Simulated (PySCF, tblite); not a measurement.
# C₄H₉GeO radical: geometry, infrared bands and EPR parameters

What infrared bands and EPR parameters should C₄H₉GeO radical (`C=C([CH]C)[O][GeH3]`) show?

The runs use tblite 0.8.0 and PySCF 2.14.0, with density-fitted response routines of our own; the level of theory stands in each step. All values are computed, except where a source is named. Atoms count from 0, in the outputs and in this text.

### 1 Starting geometry

15 atoms, charge 0, multiplicity 2; geometry from: force field or distance geometry start.

Bonds of the start (Å): C0–C1 1.32, C1–C2 1.46, C2–C3 1.48, C1–O4 1.40, O4–Ge5 1.79, C0–H6 1.09, C0–H7 1.09, C2–H8 1.09, C3–H9 1.14, C3–H10 1.13, C3–H11 1.09, Ge5–H12 1.55, Ge5–H13 1.55, Ge5–H14 1.57.

### 2 Relaxing the molecule with GFN2-xTB

Job settings and geometry (Å):

```
{"job": {"kind": "relax", "xc": "GFN2-xTB", "basis": "xTB"}, "charge": 0, "multiplicity": 2}
C     -0.013800     1.524600    -0.637600
C     -0.146100     0.629800     0.325100
C     -1.469000     0.127700     0.670100
C     -2.009300    -0.978800    -0.154600
O      0.949000     0.133800     1.051200
Ge     2.489000    -0.406300     0.311900
H     -0.946800     1.833500    -1.118300
H      0.956100     1.940000    -0.927200
H     -2.178600     0.841400     1.080100
H     -2.999700    -1.315700     0.297100
H     -1.352100    -1.900400    -0.153700
H     -2.230800    -0.776400    -1.200800
H      3.064600     0.609200    -0.704100
H      2.358400    -1.806400    -0.351200
H      3.524700    -0.447900     1.490100
```

Started as:

```sh
$ OMP_NUM_THREADS=1 python probes_run.py task.json out
```

One launch serves the whole session: the jobs run in the order shown.

The log of the run:

```text
step      E/eV     max force
  0    -518.08996    2.443
  1    -518.23096    0.703
  2    -518.28259    0.595
  3    -518.31693    0.529
  4    -518.34570    0.338
  5    -518.35562    0.281
  6    -518.36829    0.270
  7    -518.37831    0.272
  8    -518.39123    0.279
  9    -518.40071    0.264
 10    -518.40797    0.265
 11    -518.41357    0.248
 12    -518.42033    0.267
 13    -518.42900    0.253
 14    -518.43854    0.261
 15    -518.44768    0.284
 16    -518.45798    0.325
 17    -518.47170    0.360
 18    -518.48845    0.441
 19    -518.50673    0.376
 20    -518.52566    0.306
 21    -518.54490    0.326
 22    -518.56553    0.438
 23    -518.59057    0.581
 24    -518.61966    0.636
 25    -518.60494    0.871
 26    -518.67535    0.669
 27    -518.70460    0.518
 28    -518.79964    0.770
 29    -518.82604    0.618
 30    -518.92007    0.780
 31    -518.96697    0.787
 32    -519.00479    0.691
 33    -519.05409    0.475
 34    -519.08053    0.390
 35    -519.10651    0.437
 36    -519.12471    0.417
 37    -519.14665    0.359
 38    -519.16317    0.378
 39    -519.17738    0.423
 40    -519.19633    0.336
 41    -519.20865    0.229
 42    -519.21317    0.160
 43    -519.21606    0.118
 44    -519.21873    0.119
 45    -519.22087    0.082
 46    -519.22229    0.099
 47    -519.22321    0.078
 48    -519.22404    0.077
 49    -519.22487    0.074
 50    -519.22558    0.053
 51    -519.22609    0.046
 52    -519.22641    0.049
 53    -519.22692    0.068
 54    -519.22764    0.072
 55    -519.22847    0.065
 56    -519.22914    0.082
 57    -519.22965    0.083
 58    -519.23010    0.059
 59    -519.23047    0.046
 60    -519.23074    0.039
 61    -519.23096    0.043
 62    -519.23123    0.044
 63    -519.23154    0.043
 64    -519.23190    0.054
 65    -519.23226    0.048
 66    -519.23268    0.050
 67    -519.23321    0.059
 68    -519.23390    0.065
 69    -519.23474    0.072
 70    -519.23563    0.072
 71    -519.23651    0.063
 72    -519.23728    0.045
 73    -519.23773    0.045
 74    -519.23796    0.041
 75    -519.23817    0.037
 76    -519.23848    0.048
 77    -519.23902    0.068
 78    -519.23977    0.091
 79    -519.24051    0.081
 80    -519.24105    0.056
 81    -519.24148    0.054
 82    -519.24207    0.064
 83    -519.24302    0.097
 84    -519.24448    0.122
 85    -519.24656    0.131
 86    -519.24943    0.138
 87    -519.25160    0.153
 88    -519.25456    0.232
 89    -519.25797    0.172
 90    -519.26239    0.091
 91    -519.26541    0.109
 92    -519.26718    0.185
 93    -519.26910    0.069
 94    -519.26976    0.063
 95    -519.27027    0.063
 96    -519.27073    0.059
 97    -519.27139    0.068
 98    -519.27221    0.051
 99    -519.27306    0.058
100    -519.27370    0.047
101    -519.27415    0.046
102    -519.27452    0.041
103    -519.27486    0.032
104    -519.27513    0.025
105    -519.27528    0.026
106    -519.27536    0.018
107    -519.27542    0.015
108    -519.27546    0.010
109    -519.27548    0.008
```

The steps of the relaxation: (not every step is listed)

| step | energy from step 0 (eV) | largest force (eV/Å) |
| --- | --- | --- |
| 0 | 0.0000 | 2.4430 |
| 1 | -0.1410 | 0.7032 |
| 2 | -0.1926 | 0.5951 |
| 3 | -0.2270 | 0.5289 |
| 4 | -0.2557 | 0.3376 |
| 5 | -0.2657 | 0.2811 |
| 6 | -0.2783 | 0.2699 |
| 7 | -0.2884 | 0.2719 |
| 8 | -0.3013 | 0.2787 |
| 17 | -0.3817 | 0.3598 |
| 26 | -0.5854 | 0.6687 |
| 35 | -1.0165 | 0.4371 |
| 44 | -1.1288 | 0.1191 |
| 53 | -1.1370 | 0.0683 |
| 62 | -1.1413 | 0.0438 |
| 71 | -1.1465 | 0.0633 |
| 80 | -1.1511 | 0.0557 |
| 89 | -1.1680 | 0.1723 |
| 98 | -1.1822 | 0.0511 |
| 104 | -1.1852 | 0.0249 |
| 105 | -1.1853 | 0.0256 |
| 106 | -1.1854 | 0.0181 |
| 107 | -1.1855 | 0.0154 |
| 108 | -1.1855 | 0.0104 |
| 109 | -1.1855 | 0.0077 |

Close pairs (by a distance rule), those that changed most:

| bond | before (Å) | after (Å) | change (Å) |
| --- | --- | --- | --- |
| C1–C2 | 1.456 | 1.389 | -0.067 |
| Ge5–H14 | 1.569 | 1.503 | -0.067 |
| Ge5–H13 | 1.555 | 1.489 | -0.066 |
| C0–C1 | 1.321 | 1.372 | +0.051 |
| C3–H9 | 1.139 | 1.092 | -0.047 |
| C3–H10 | 1.132 | 1.086 | -0.046 |
| Ge5–H12 | 1.548 | 1.503 | -0.045 |
| O4–Ge5 | 1.792 | 1.748 | -0.044 |

The final coordinates are the input of the step that follows.

### 3 Harmonic vibrations with GFN2-xTB

Job settings and geometry (Å):

```
{"job": {"kind": "ir", "xc": "GFN2-xTB", "basis": "xTB"}, "charge": 0, "multiplicity": 2}
C      0.193528     1.839360    -0.092284
C     -0.212637     0.530319    -0.027436
C     -1.554276     0.169756    -0.026906
C     -2.047014    -1.224780     0.043323
O      0.694306    -0.492195     0.039686
Ge     2.440837    -0.424112     0.042653
H     -0.524824     2.634637    -0.145049
H      1.240614     2.093644    -0.090487
H     -2.285426     0.960364    -0.082566
H     -2.703835    -1.355684     0.906220
H     -1.216958    -1.921291     0.118933
H     -2.636446    -1.467706    -0.844093
H      2.939989     0.221923    -1.218698
H      2.735752    -1.882012     0.106305
H      2.931977     0.325767     1.248487
```

The log of the run:

```text
mode    cm-1     km/mol
  1      61.7      4.40
  2      71.1      0.03
  3     128.5      1.50
  4     157.0      0.04
  5     189.1      1.35
  6     202.7      2.34
  7     428.2     14.80
  8     442.8     47.81
  9     511.2      0.03
 10     558.7     35.13
 11     577.7     56.97
 12     584.2     74.05
 13     654.4     88.51
 14     664.6      2.10
 15     684.9     36.47
 16     754.7    326.88
 17     805.4    174.33
 18     825.4    147.10
 19     887.6     16.12
 20     958.5     59.50
 21     999.2      3.84
 22    1023.1    113.21
 23    1153.1     11.72
 24    1251.2     28.76
 25    1344.7     77.79
 26    1391.4     16.66
 27    1430.1     29.35
 28    1457.6      6.33
 29    1467.5     73.72
 30    1488.8      5.87
 31    1935.2    101.89
 32    1993.2    541.11
 33    2092.9    364.90
 34    2948.9     23.79
 35    2974.6     33.78
 36    3056.5      7.33
 37    3084.3     26.04
 38    3097.9     35.93
 39    3160.3     35.68
```

The strongest bands and the atoms that carry them (share of the mass-weighted mode):

| cm⁻¹ | km/mol | atoms |
| --- | --- | --- |
| 654 | 88.5 | O4 43 %, H13 18 % |
| 755 | 326.9 | H13 39 %, H12 28 %, H14 27 % |
| 805 | 174.3 | H13 56 %, H12 21 %, H14 20 % |
| 825 | 147.1 | H14 48 %, H12 47 % |
| 1023 | 113.2 | H8 25 %, H10 14 %, O4 14 % |
| 1935 | 101.9 | H12 46 %, H14 46 % |
| 1993 | 541.1 | H14 49 %, H12 49 % |
| 2093 | 364.9 | H13 92 % |

### 4 EPR parameters: B3LYP/def2-TZVP-core+pcH-1

Settings changed since step 3:

```diff
@@ -1,2 +1,2 @@
-{"job": {"kind": "ir", "xc": "GFN2-xTB", "basis": "xTB"}, "charge": 0, "multiplicity": 2}
+{"job": {"kind": "epr", "basis": "pcH-1"}, "charge": 0, "multiplicity": 2}
 C      0.193528     1.839360    -0.092284
```

Method: UKS B3LYP, def2-TZVP-core on Ge, pcH-1 on C H O, non-relativistic, mean-field spin-orbit, GIAO.

The log of the run:

```text
UKS, coarse grid
  cycle   1  E = -2309.92855929  |g| = 1.42e+00
  cycle   2  E = -2309.63889138  |g| = 1.31e+00
  cycle   3  E = -2309.98467924  |g| = 5.86e-01
  cycle   4  E = -2310.08681167  |g| = 1.80e-01
  cycle   5  E = -2310.09590791  |g| = 3.99e-02
  cycle   6  E = -2310.09644803  |g| = 1.72e-02
  cycle   7  E = -2310.09660847  |g| = 3.26e-03
  cycle   8  E = -2310.09661805  |g| = 1.36e-03
  cycle   9  E = -2310.09662044  |g| = 8.83e-04
UKS, final grid
  cycle   1  E = -2310.09664833  |g| = 9.77e-04
  cycle   2  E = -2310.09664784  |g| = 1.48e-03
  cycle   3  E = -2310.09664879  |g| = 1.80e-04
  cycle   4  E = -2310.09664881  |g| = 7.65e-05
  cycle   5  E = -2310.09664881  |g| = 3.53e-05
  cycle   6  E = -2310.09664881  |g| = 1.17e-05
E = -2310.09664881 Eh   <S^2> = 0.7747 (exact 0.7500)
g shifts (ppm)      1          2          3
  rmc          -133       -133       -133
  gc             -2         32         22
  oz_so           0        429        681
  total        -135        328        570
hyperfine (MHz)  atom isotope    a_iso     a_fc   dipolar eigenvalues
    0   13C      49.20      49.26    -47.69    -45.86     93.54
    1   13C     -50.69     -50.71    -26.68     11.32     15.36
    2   13C      59.21      59.29    -55.84    -54.81    110.65
    3   13C     -23.68     -23.69     -1.98      0.89      1.10
    4   17O       3.59       3.62     -4.77     -3.14      7.91
    5  73Ge       0.42       0.43     -0.12      0.05      0.07
    6    1H     -36.16     -36.17    -19.39     -1.73     21.12
    7    1H     -37.76     -37.77    -23.46     -0.10     23.56
    8    1H     -41.79     -41.79    -23.21     -2.20     25.41
    9    1H      79.41      79.41     -3.87     -2.63      6.49
   10    1H       2.18       2.18     -3.40     -2.65      6.05
   11    1H      84.14      84.14     -3.92     -2.58      6.50
   12    1H       0.59       0.59     -1.10     -1.07      2.17
   13    1H       0.33       0.33     -0.55     -0.35      0.90
   14    1H       0.59       0.59     -1.07     -1.05      2.12
```

Wall time 2.5 min (1 thread of Arm Neoverse V1, shared host); peak memory 1.2 GiB.

Principal g values 2.00218, 2.00265, 2.00289; g(iso) = 2.00257, against 2.00232 for a free electron.

Mean a(iso) over the nuclei that a row names, and the largest dipolar term of the row (other rows stand at the frozen geometry):

| nuclei | isotope | a(iso) (MHz) | a(iso) (G, at g = 2.0023) | largest dipolar term (MHz) |
| --- | --- | --- | --- | --- |
| C2 | 13C | 59.2 | 21.1 | 110.7 |
| H9, H10, H11 | 1H | 55.2 | 19.7 | 6.5 |
| C1 | 13C | -50.7 | -18.1 | -26.7 |
| C0 | 13C | 49.2 | 17.6 | 93.5 |
| H8 | 1H | -41.8 | -14.9 | 25.4 |
| H7 | 1H | -37.8 | -13.5 | 23.6 |
| H6 | 1H | -36.2 | -12.9 | 21.1 |
| C3 | 13C | -23.7 | -8.4 | -2.0 |
| O4 | 17O | 3.6 | 1.3 | 7.9 |
| H12, H13, H14 | 1H | 0.5 | 0.2 | 2.2 |
| Ge5 | 73Ge | 0.4 | 0.2 | -0.1 |

Mulliken spin populations:

C0 0.62; C1 -0.22; C2 0.69; C3 -0.06; O4 -0.01; Ge5 0.00; H6 -0.02; H7 -0.03; H8 -0.03; H9 0.03; H10 0.00; H11 0.03; H12 0.00; H13 0.00; H14 0.00

In first order the couplings over 0.8 MHz of 1H give 32 distinct lines over 100.4 G, if the averaged nuclei exchange fast; the same motion can average rows kept apart here too.

The fields below are evaluated on a grid from the run's orbitals.

ELF in a plane through or near 11 of the atoms.

Ten even steps from '0' (0.00) to '9' (1.00):
```
0000000000000000000000000000
0000000000000000000000000000
0000000000000221000000000000
0000000000007999300000000000
0000000011028999500000000000
0000000599758999103661000000
0000000799963462059997100000
0000000189962772289996000000
0000000000026456617850000000
0000013321236327625731000000
0000123121576752479744200000
0000121735373870161736310000
0000021342157860799744200000
0000048999402200999831000000
0000289999900000898610000000
0000189999940000121000000000
0000049999710000000000000000
0000000111000000000000000000
0000000000000000000000000000
0000000000000000000000000000
```
The map spans 11.1 Å across and 10.6 Å up, centred on the molecule. Atoms in the plane (x, y in Å): C0 (-0.5, 1.8), C1 (0.1, 0.6), C2 (1.5, 0.5), C3 (2.2, -0.8), O4 (-0.6, -0.6), Ge5 (-2.3, -0.9), H6 (0.0, 2.7), H7 (-1.6, 1.8), H8 (2.1, 1.4), H10 (1.6, -1.7), H13 (-2.3, -2.4).

log10 of the density (e/Å³) in the same plane.

Ten even steps from '0' (-4.0) to '9' (2.0):
```
0000000000000000000000000000
0000000000000000000000000000
0000000000122222100000000000
0000000112234444321000000000
0000001233445555322110000000
0000012345566765433332100000
0000012456778765455543210000
0001123455667766567754210000
0012234444556787777654321000
0122345555566777787654432100
0123455676677766667765432100
0123456998679765567976542200
0122356777666654567665432100
0012345666544444566554322100
0012345666533223444433210000
0001234554432111222221100000
0001123333321000111110000000
0000011222110000000000000000
0000000000000000000000000000
0000000000000000000000000000
```
The map spans 11.1 Å across and 10.6 Å up, centred on the molecule. Atoms in the plane (x, y in Å): C0 (-0.5, 1.8), C1 (0.1, 0.6), C2 (1.5, 0.5), C3 (2.2, -0.8), O4 (-0.6, -0.6), Ge5 (-2.3, -0.9), H6 (0.0, 2.7), H7 (-1.6, 1.8), H8 (2.1, 1.4), H10 (1.6, -1.7), H13 (-2.3, -2.4).

On the surface of density 0.002 e/bohr³ the electrostatic potential runs from -0.86 V near O4 to 1.32 V near H12.

The spin density lies nearest to C0, C2 about 33 % each; C1 9 % (beta excess).

### 5 Summary of results

```
                                                                  quantity                  value
                                 strongest single infrared mode (GFN2-xTB)  1993 cm⁻¹, 541 km/mol
                                              zero-point energy (GFN2-xTB)          67.9 kcal/mol
                                                            g(iso) (B3LYP)                2.00257
                                                                      ⟨S²⟩     0.775 (exact 0.75)
                                        largest a(iso) (averaged by class)    13C on C2, 59.2 MHz
potential on the surface of density 0.002 e/bohr³, 1st and 99th percentile     -0.86 V and 1.32 V
```

Over 109 steps the energy fell by 1.186 eV; of the close pairs, C1–C2 changed most, 1.456 to 1.389 Å. All 39 modes are real, so the xTB geometry is a minimum. The strongest single mode, at 1993 cm⁻¹, moves mainly H14 and H12. GFN2-xTB is a fitted tight-binding method: band positions and strengths are rough. Its intensities can rank the bands wrongly. The largest spin populations lie on C2 (0.69 e), C0 (0.62 e). The isotropic g lies 0.3 ppt above the free-electron value. The hyperfine terms hold no scalar relativity, which the heavier nuclei need.
